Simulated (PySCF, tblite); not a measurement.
# C₃H₆O₃S: bond homolysis, EPR parameters, part 2 of 4

tblite 0.8.0 and PySCF 2.14.0. Atoms count from 0. The steps go on from the part before.

## (9) Single point (C₃H₅O₃S radical, O=S1(=O)[CH]CCO1): M06-2X/def2-TZVP

Geometry: PBE0-D3(BJ)/def2-SVP.

The job: settings as JSON, then the geometry in Å.

```
{"job": {"kind": "sp", "xc": "M06-2X", "basis": "def2-TZVP", "grid": 3}, "charge": 0, "multiplicity": 2}
O      2.645409    -0.568300    -0.275964
S      1.412930    -0.317572     0.432465
O      1.406426    -0.165921     1.875635
C      0.431561     0.933450    -0.286257
C     -0.879494     0.390066    -0.701794
C     -0.963200    -0.983082    -0.016333
O      0.357917    -1.503833     0.011886
H      0.811651     1.951023    -0.377260
H     -1.719892     1.046989    -0.425185
H     -0.910421     0.271617    -1.802841
H     -1.351583    -0.887140     1.011847
H     -1.578969    -1.703045    -0.569684
```

Log:

```text
coarse grid: 49760 points
cycle   1  E = -740.8590454770  dE =  2.029e+00  |g| = 7.882e-01  |ddm| = 2.180e+00
cycle   2  E = -740.5705302853  dE =  2.885e-01  |g| = 1.229e+00  |ddm| = 1.235e+00
cycle   3  E = -741.0939144069  dE = -5.234e-01  |g| = 9.271e-02  |ddm| = 7.462e-01
cycle   4  E = -741.0964739326  dE = -2.560e-03  |g| = 6.056e-02  |ddm| = 1.040e-01
cycle   5  E = -741.0978560906  dE = -1.382e-03  |g| = 1.338e-02  |ddm| = 3.880e-02
cycle   6  E = -741.0979648065  dE = -1.087e-04  |g| = 6.157e-03  |ddm| = 1.348e-02
cycle   7  E = -741.0979953687  dE = -3.056e-05  |g| = 2.244e-03  |ddm| = 8.412e-03
cycle   8  E = -741.0979994825  dE = -4.114e-06  |g| = 1.533e-03  |ddm| = 3.670e-03
final grid: 152520 points
cycle   9  E = -741.0984447407  dE = -8.710e-06  |g| = 2.553e-03  |ddm| = 1.146e-02
cycle  10  E = -741.0984416678  dE =  3.073e-06  |g| = 3.997e-03  |ddm| = 3.933e-03
cycle  11  E = -741.0984472105  dE = -5.543e-06  |g| = 2.153e-04  |ddm| = 2.334e-03
cycle  12  E = -741.0984472368  dE = -2.630e-08  |g| = 1.444e-04  |ddm| = 2.803e-04
cycle  13  E = -741.0984472493  dE = -1.253e-08  |g| = 4.860e-05  |ddm| = 1.553e-04
cycle  14  E = -741.0984472510  dE = -1.757e-09  |g| = 2.531e-05  |ddm| = 6.105e-05
converged SCF energy = -741.0984472510
```

Wall time 2 min (1 thread of Arm Neoverse N1, shared host); peak memory 0.88 GiB.

## (10) Geometry optimisation with GFN2-xTB

This step treats C3H5O3S radical, labelled `O=S1(=O)CC[CH]O1` (the label fixes atoms and charge, not where charge and spin sit).

The job: settings as JSON, then the geometry in Å.

```
{"job": {"kind": "relax", "xc": "GFN2-xTB", "basis": "xTB"}, "charge": 0, "multiplicity": 2}
O      2.546300    -0.374300    -0.767700
S      1.455800    -0.345200     0.190300
O      1.741500    -0.572000     1.627200
C      0.356300     1.091300     0.016600
C     -0.977300     0.479400    -0.392100
C     -0.956300    -0.980300     0.034700
O      0.352300    -1.447700    -0.293200
H      0.343700     1.555400     1.034000
H      0.829100     1.749500    -0.691100
H     -1.839100     1.024200     0.026600
H     -1.060900     0.515400    -1.506500
H     -1.672200    -1.612300    -0.500000
```

Log:

```text
step      E/eV     max force
  0    -662.20984    2.852
  1    -662.44671    1.491
  2    -662.51045    0.869
  3    -662.55730    0.558
  4    -662.57064    0.516
  5    -662.58306    0.497
  6    -662.61419    0.457
  7    -662.62281    0.352
  8    -662.63365    0.184
  9    -662.63835    0.166
 10    -662.64131    0.122
 11    -662.64272    0.110
 12    -662.64411    0.105
 13    -662.64543    0.109
 14    -662.64633    0.087
 15    -662.64674    0.041
 16    -662.64695    0.041
 17    -662.64715    0.047
 18    -662.64738    0.058
 19    -662.64761    0.053
 20    -662.64786    0.045
 21    -662.64816    0.053
 22    -662.64854    0.079
 23    -662.64905    0.094
 24    -662.64981    0.094
 25    -662.65099    0.118
 26    -662.65270    0.126
 27    -662.65472    0.131
 28    -662.65667    0.132
 29    -662.65910    0.147
 30    -662.66270    0.209
 31    -662.64548    0.861
 32    -662.66862    0.257
 33    -662.67210    0.205
 34    -662.64317    1.181
 35    -662.67863    0.111
 36    -662.68139    0.144
 37    -662.68217    0.497
 38    -662.68731    0.143
 39    -662.68918    0.142
 40    -662.69399    0.264
 41    -662.69674    0.087
 42    -662.69820    0.083
 43    -662.69971    0.073
 44    -662.70039    0.068
 45    -662.70093    0.062
 46    -662.70139    0.054
 47    -662.70179    0.040
 48    -662.70209    0.044
 49    -662.70235    0.051
 50    -662.70265    0.058
 51    -662.70308    0.078
 52    -662.70369    0.055
 53    -662.70442    0.092
 54    -662.70520    0.091
 55    -662.70619    0.097
 56    -662.70771    0.098
 57    -662.71011    0.133
 58    -662.71298    0.156
 59    -662.71567    0.155
 60    -662.71756    0.154
 61    -662.71915    0.100
 62    -662.72119    0.110
 63    -662.72298    0.114
 64    -662.72373    0.116
 65    -662.72433    0.038
 66    -662.72452    0.033
 67    -662.72467    0.022
 68    -662.72478    0.018
 69    -662.72480    0.013
 70    -662.72483    0.012
 71    -662.72485    0.008
```

Relaxation path: (not every step is listed)

```
step  energy from step 0 (eV)  largest force (eV/Å)
   0                   0.0000                2.8523
   1                  -0.2369                1.4908
   2                  -0.3006                0.8692
   3                  -0.3475                0.5579
   4                  -0.3608                0.5163
   5                  -0.3732                0.4965
   6                  -0.4044                0.4567
   7                  -0.4130                0.3523
   8                  -0.4238                0.1837
  13                  -0.4356                0.1093
  18                  -0.4375                0.0578
  23                  -0.4392                0.0944
  28                  -0.4468                0.1323
  33                  -0.4623                0.2047
  38                  -0.4775                0.1432
  43                  -0.4899                0.0730
  48                  -0.4923                0.0440
  53                  -0.4946                0.0920
  58                  -0.5031                0.1556
  63                  -0.5131                0.1144
  66                  -0.5147                0.0333
  67                  -0.5148                0.0222
  68                  -0.5149                0.0177
  69                  -0.5150                0.0129
  70                  -0.5150                0.0121
  71                  -0.5150                0.0084
```

Close pairs (by a distance rule), those that changed most:

| bond | before (Å) | after (Å) | change (Å) |
| --- | --- | --- | --- |
| C5–O6 | 1.428 | 1.358 | -0.070 |
| S1–O2 | 1.482 | 1.422 | -0.061 |
| C3–H7 | 1.118 | 1.085 | -0.033 |
| O0–S1 | 1.452 | 1.427 | -0.025 |
| C4–C5 | 1.521 | 1.497 | -0.024 |
| C4–H10 | 1.118 | 1.099 | -0.019 |
| C5–H11 | 1.094 | 1.076 | -0.018 |
| C3–C4 | 1.523 | 1.513 | -0.010 |

The end geometry stands in the next job.

## (11) Infrared spectrum with GFN2-xTB

The job: settings as JSON, then the geometry in Å.

```
{"job": {"kind": "ir", "xc": "GFN2-xTB", "basis": "xTB"}, "charge": 0, "multiplicity": 2}
O      1.977728    -0.549010    -1.089005
S      1.417661    -0.351668     0.208675
O      2.278770    -0.398369     1.339306
C      0.309170     1.087125     0.180432
C     -0.884826     0.497821    -0.537554
C     -0.942419    -0.935520    -0.110452
O      0.198805    -1.428508     0.436397
H      0.107397     1.345461     1.214618
H      0.796590     1.898262    -0.345115
H     -1.821970     1.010428    -0.303190
H     -0.737971     0.565495    -1.624569
H     -1.579586    -1.658038    -0.590744
```

Log:

```text
mode    cm-1     km/mol
  1     109.8      3.28
  2     148.2      0.90
  3     263.4      0.27
  4     341.8     12.62
  5     396.3     46.29
  6     410.0     65.96
  7     469.8     48.44
  8     529.6    113.06
  9     622.2    115.21
 10     659.9     61.78
 11     716.7    128.47
 12     826.4     68.08
 13     914.3      4.17
 14     972.1      2.56
 15    1042.2      4.74
 16    1058.9      5.32
 17    1119.3     45.94
 18    1147.6    286.66
 19    1160.4     76.51
 20    1193.1     49.76
 21    1265.8     24.08
 22    1291.2     52.89
 23    1299.9    518.24
 24    1413.4      7.62
 25    1446.4      6.32
 26    2867.5     10.26
 27    2948.9     12.46
 28    3040.2      3.95
 29    3067.8      2.51
 30    3090.7      9.01
ZPE 214.334  H(298)-E 234.756  G(298)-E 131.667 kJ/mol  S 345.76 J/(mol K)
```

The strongest bands and the atoms that carry them (share of the mass-weighted mode):

```
cm⁻¹  km/mol                                atoms
 410    66.0   O2 29 %, O0 19 %, O6 17 %, S1 16 %
 530   113.1            S1 32 %, O2 19 %, O0 18 %
 622   115.2  S1 27 %, C5 19 %, O6 19 %, H11 14 %
 717   128.5   O6 18 %, S1 17 %, C3 15 %, H7 13 %
 826    68.1                     H8 35 %, C3 26 %
1148   286.7            O0 30 %, O2 21 %, S1 19 %
1160    76.5           H11 54 %, O6 24 %, C5 12 %
1300   518.2            S1 45 %, O2 32 %, O0 22 %
```

## (12) Geometry optimisation at PBE0-D3(BJ)/def2-SVP

This step treats C3H5O3S radical, labelled `O=S1(=O)CC[CH]O1` (the label fixes atoms and charge, not where charge and spin sit).

The job, as its differences from that of step 11:

```diff
@@ -1,2 +1,2 @@
-{"job": {"kind": "ir", "xc": "GFN2-xTB", "basis": "xTB"}, "charge": 0, "multiplicity": 2}
+{"job": {"xc": "PBE0", "basis": "def2-SVP", "d3": "d3bj", "grid": 1, "kind": "geom"}, "charge": 0, "multiplicity": 2}
 O      1.977728    -0.549010    -1.089005
```

Log:

```text
step   0  E = -740.17198947  max force = 0.030957
step   1  E = -740.17576882  max force = 0.004774
step   2  E = -740.17600251  max force = 0.001388
step   3  E = -740.17604648  max force = 0.000519
step   4  E = -740.17607872  max force = 0.000619
step   5  E = -740.17610065  max force = 0.000419
step   6  E = -740.17613560  max force = 0.000475
step   7  E = -740.17615255  max force = 0.000736
step   8  E = -740.17614214  max force = 0.000748
step   9  E = -740.17613754  max force = 0.000484
step  10  E = -740.17614131  max force = 0.000211
step  11  E = -740.17614391  max force = 0.000222
optimisation converged
```

It took 3.3 min on 1 thread of Arm Neoverse N1, shared host.

The steps of the relaxation:

| step | energy from step 0 (eV) | largest force component (eV/Å) |
| --- | --- | --- |
| 0 | 0.0000 | 1.5919 |
| 1 | -0.1028 | 0.2455 |
| 2 | -0.1092 | 0.0714 |
| 3 | -0.1104 | 0.0267 |
| 4 | -0.1113 | 0.0318 |
| 5 | -0.1119 | 0.0215 |
| 6 | -0.1128 | 0.0244 |
| 7 | -0.1133 | 0.0378 |
| 8 | -0.1130 | 0.0385 |
| 9 | -0.1129 | 0.0249 |
| 10 | -0.1130 | 0.0109 |
| 11 | -0.1130 | 0.0114 |

Close pairs (by a distance rule), those that changed most:

```csv
bond,before (Å),after (Å),change (Å)
S1–O6,1.642,1.672,+0.029
S1–C3,1.817,1.795,-0.022
O0–S1,1.427,1.447,+0.020
S1–O2,1.422,1.441,+0.019
C5–H11,1.076,1.091,+0.015
C3–H8,1.082,1.097,+0.014
C3–H7,1.085,1.099,+0.014
C5–O6,1.358,1.369,+0.011
```

The final coordinates are the input of the step that follows.

```csv
at the end point,value
point group (found at 0.08 Å tolerance),C1
"rotational constants (GHz, main isotopes)","4.106, 2.211, 2.078"
dipole moment (D),4.83
⟨S²⟩,0.754
```

## (13) Single point (C₃H₅O₃S radical, O=S1(=O)CC[CH]O1): M06-2X/def2-TZVP

Geometry: PBE0-D3(BJ)/def2-SVP.

The job: settings as JSON, then the geometry in Å.

```
{"job": {"kind": "sp", "xc": "M06-2X", "basis": "def2-TZVP", "grid": 3}, "charge": 0, "multiplicity": 2}
O      2.030397    -0.289368    -1.166847
S      1.463287    -0.298983     0.164044
O      2.271651    -0.481195     1.343056
C      0.268142     1.033994     0.293673
C     -0.899676     0.496738    -0.519824
C     -0.925343    -0.972820    -0.227979
O      0.273456    -1.472644     0.203545
H      0.039113     1.142783     1.362881
H      0.736304     1.945218    -0.098344
H     -1.847301     0.986121    -0.245967
H     -0.727050     0.696747    -1.595079
H     -1.566903    -1.699279    -0.728999
```

Log:

```text
coarse grid: 49760 points
cycle   1  E = -740.8730341921  dE =  2.018e+00  |g| = 7.768e-01  |ddm| = 2.230e+00
cycle   2  E = -740.6191066901  dE =  2.539e-01  |g| = 1.189e+00  |ddm| = 1.175e+00
cycle   3  E = -741.1004480178  dE = -4.813e-01  |g| = 7.515e-02  |ddm| = 6.942e-01
cycle   4  E = -741.1019206450  dE = -1.473e-03  |g| = 5.800e-02  |ddm| = 9.057e-02
cycle   5  E = -741.1031275325  dE = -1.207e-03  |g| = 1.062e-02  |ddm| = 3.643e-02
cycle   6  E = -741.1032002615  dE = -7.273e-05  |g| = 5.509e-03  |ddm| = 1.432e-02
cycle   7  E = -741.1032241676  dE = -2.391e-05  |g| = 1.792e-03  |ddm| = 7.452e-03
cycle   8  E = -741.1032286507  dE = -4.483e-06  |g| = 8.061e-04  |ddm| = 4.130e-03
final grid: 152520 points
cycle   9  E = -741.1036725259  dE = -1.022e-05  |g| = 1.435e-03  |ddm| = 1.257e-02
cycle  10  E = -741.1036724143  dE =  1.116e-07  |g| = 1.806e-03  |ddm| = 2.217e-03
cycle  11  E = -741.1036735898  dE = -1.176e-06  |g| = 2.972e-04  |ddm| = 1.134e-03
cycle  12  E = -741.1036736421  dE = -5.229e-08  |g| = 1.881e-04  |ddm| = 3.620e-04
cycle  13  E = -741.1036736688  dE = -2.671e-08  |g| = 5.147e-05  |ddm| = 2.371e-04
cycle  14  E = -741.1036736732  dE = -4.436e-09  |g| = 3.388e-05  |ddm| = 1.227e-04
converged SCF energy = -741.1036736732
```

Run time: 2.1 min. Hardware: 1 thread of Arm Neoverse N1, shared host; peak memory 0.92 GiB.

## (14) Bond homolysis: M06-2X/def2-TZVP

This step combines the energies above: geometries from PBE0-D3(BJ)/def2-SVP, zero-point and thermal terms from GFN2-xTB.

The job: settings as JSON, then the geometry in Å.

```
{"job": {"kind": "bd", "cap": 6, "geom": {"xc": "PBE0", "basis": "def2-SVP", "d3": "d3bj", "grid": 1}, "level": {"xc": "M06-2X", "basis": "def2-TZVP", "grid": 3}}, "charge": 0, "multiplicity": 1}
O      2.530094    -0.368152    -0.762423
S      1.466542    -0.353904     0.213348
O      1.724077    -0.564388     1.624031
C      0.358797     1.076715     0.037177
C     -0.974055     0.483206    -0.403404
C     -0.945340    -0.978561     0.043441
O      0.351855    -1.453511    -0.282238
H      0.332283     1.546367     1.029015
H      0.820072     1.756323    -0.689868
H     -1.829701     1.026883     0.021281
H     -1.053939     0.519415    -1.499653
H     -1.126899    -1.081862     1.128063
H     -1.663733    -1.605542    -0.499852
```

Output (the driver's rows laid out field by field):

```text
homolysis bond by bond, M06-2X/def2-TZVP // PBE0-D3(BJ)/def2-SVP

row 1
  atoms                   3 7
  elements                C H
  length                  1.0977
  fragments               formula C3H5O3S, charge 0, multiplicity 2, smiles O=S1(=O)[CH]CCO1, kept yes, pieces 1, point_group C1, largest_spin C 0.952; formula H, charge 0, multiplicity 2, smiles [H], kept yes, pieces 1
  electronic              446.19
  zero_kelvin             407.75
  enthalpy                414.88
  free_energy             377.05

row 2
  atoms                   4 9
  elements                C H
  length                  1.0991
  fragments               formula C3H5O3S, charge 0, multiplicity 2, smiles O=S1(=O)C[CH]CO1, kept yes, pieces 1, point_group C1, largest_spin C 0.973; formula H, charge 0, multiplicity 2, smiles [H], kept yes, pieces 1
  electronic              438.81
  zero_kelvin             398.63
  enthalpy                405.48
  free_energy             368.52

row 3
  atoms                   5 11
  elements                C H
  length                  1.1046
  fragments               formula C3H5O3S, charge 0, multiplicity 2, smiles O=S1(=O)CC[CH]O1, kept yes, pieces 1, point_group C1, largest_spin C 0.892; formula H, charge 0, multiplicity 2, smiles [H], kept yes, pieces 1
  electronic              432.47
  zero_kelvin             395.22
  enthalpy                401.97
  free_energy             365.08
```

Run time: 16 min. Hardware: 1 thread of Arm Neoverse N1, shared host; peak memory 0.92 GiB.

Some single points behind these values are not shown above.

Dissociation energies (kJ/mol, gas phase, 298 K for the thermal columns):

| bond | fragments | electronic | enthalpy | free energy |
| --- | --- | --- | --- | --- |
| C3–H7 | O=S1(=O)[CH]CCO1 + [H] | 446.2 | 414.9 | 377.1 |
| C4–H9 | O=S1(=O)C[CH]CO1 + [H] | 438.8 | 405.5 | 368.5 |
| C5–H11 | O=S1(=O)CC[CH]O1 + [H] | 432.5 | 402.0 | 365.1 |

## (15) EPR parameters (C₃H₅O₃S radical, O=S1(=O)CC[CH]O1): UKS B3LYP, pcH-1 on C H O S

The job: settings as JSON, then the geometry in Å.

```
{"job": {"kind": "epr", "basis": "pcH-1"}, "charge": 0, "multiplicity": 2}
O      2.030397    -0.289368    -1.166847
S      1.463287    -0.298983     0.164044
O      2.271651    -0.481195     1.343056
C      0.268142     1.033994     0.293673
C     -0.899676     0.496738    -0.519824
C     -0.925343    -0.972820    -0.227979
O      0.273456    -1.472644     0.203545
H      0.039113     1.142783     1.362881
H      0.736304     1.945218    -0.098344
H     -1.847301     0.986121    -0.245967
H     -0.727050     0.696747    -1.595079
H     -1.566903    -1.699279    -0.728999
```

With the program's defaults for keys left out, this is: UKS B3LYP, pcH-1 on C H O S, non-relativistic, mean-field spin-orbit, GIAO.

Log:

```text
UKS, coarse grid
  cycle   1  E = -740.77986731  |g| = 9.33e-01
  cycle   2  E = -739.92923404  |g| = 1.80e+00
  cycle   3  E = -741.06093480  |g| = 1.84e-01
  cycle   4  E = -741.07131760  |g| = 1.11e-01
  cycle   5  E = -741.07527049  |g| = 3.24e-02
  cycle   6  E = -741.07569043  |g| = 7.55e-03
  cycle   7  E = -741.07571343  |g| = 2.53e-03
  cycle   8  E = -741.07571518  |g| = 1.76e-03
  cycle   9  E = -741.07571654  |g| = 7.08e-04
UKS, final grid
  cycle   1  E = -741.07557442  |g| = 1.34e-03
  cycle   2  E = -741.07557206  |g| = 2.91e-03
  cycle   3  E = -741.07557506  |g| = 2.12e-04
  cycle   4  E = -741.07557507  |g| = 4.40e-05
  cycle   5  E = -741.07557507  |g| = 2.62e-05
E = -741.07557507 Eh   <S^2> = 0.7535 (exact 0.7500)
g shifts (ppm)      1          2          3
  rmc          -188       -188       -188
  gc             -2         30         33
  oz_so          97        642       1822
  total         -93        484       1667
hyperfine (MHz)  atom isotope    a_iso     a_fc   dipolar eigenvalues
    0   17O      -3.28      -3.27     -4.71      2.20      2.50
    1   33S       5.41       5.43     -1.04     -0.70      1.74
    2   17O       0.10       0.09     -1.12     -0.12      1.24
    3   13C       5.47       5.47     -1.23     -0.66      1.89
    4   13C     -24.00     -24.01     -2.18     -1.14      3.32
    5   13C     175.86     175.92    -79.00    -77.66    156.66
    6   17O     -36.18     -36.27    -53.64     25.71     27.93
    7    1H      -0.61      -0.61     -3.04     -2.92      5.96
    8    1H      -3.14      -3.14     -1.76     -1.58      3.35
    9    1H      54.96      54.96     -5.23     -4.62      9.85
   10    1H     119.15     119.15     -4.74     -2.70      7.43
   11    1H     -30.43     -30.46    -34.40     -2.81     37.21
```

It took 94 s on 1 thread of Arm Neoverse N1, shared host.

Principal g values 2.00223, 2.00280, 2.00399; g(iso) = 2.00301, against 2.00232 for a free electron.

Hyperfine couplings; where a row names several nuclei, a(iso) is their mean (it holds for fast rotation or exchange) and the dipolar term the largest among them:

```csv
nuclei,isotope,a(iso) (MHz),"a(iso) (G, at g = 2.0023)",largest dipolar term (MHz)
C5,13C,175.9,62.8,156.7
"H9, H10",1H,87.1,31.1,9.9
O6,17O,-36.2,-12.9,-53.6
H11,1H,-30.4,-10.9,37.2
C4,13C,-24.0,-8.6,3.3
C3,13C,5.5,2.0,1.9
S1,33S,5.4,1.9,1.7
"H7, H8",1H,-1.9,-0.7,6.0
"O0, O2",17O,-1.6,-0.6,-4.7
```

Mulliken spin populations:

```csv
atom,value (e)
O0,0.01
S1,0.01
O2,0.00
C3,0.00
C4,-0.06
C5,0.91
O6,0.09
H7,0.00
H8,0.00
H9,0.02
H10,0.06
H11,-0.03
```

In first order the couplings over 0.8 MHz of 1H give 18 distinct lines over 74.3 G, if the averaged nuclei exchange fast.

[end of part 2 of 4]
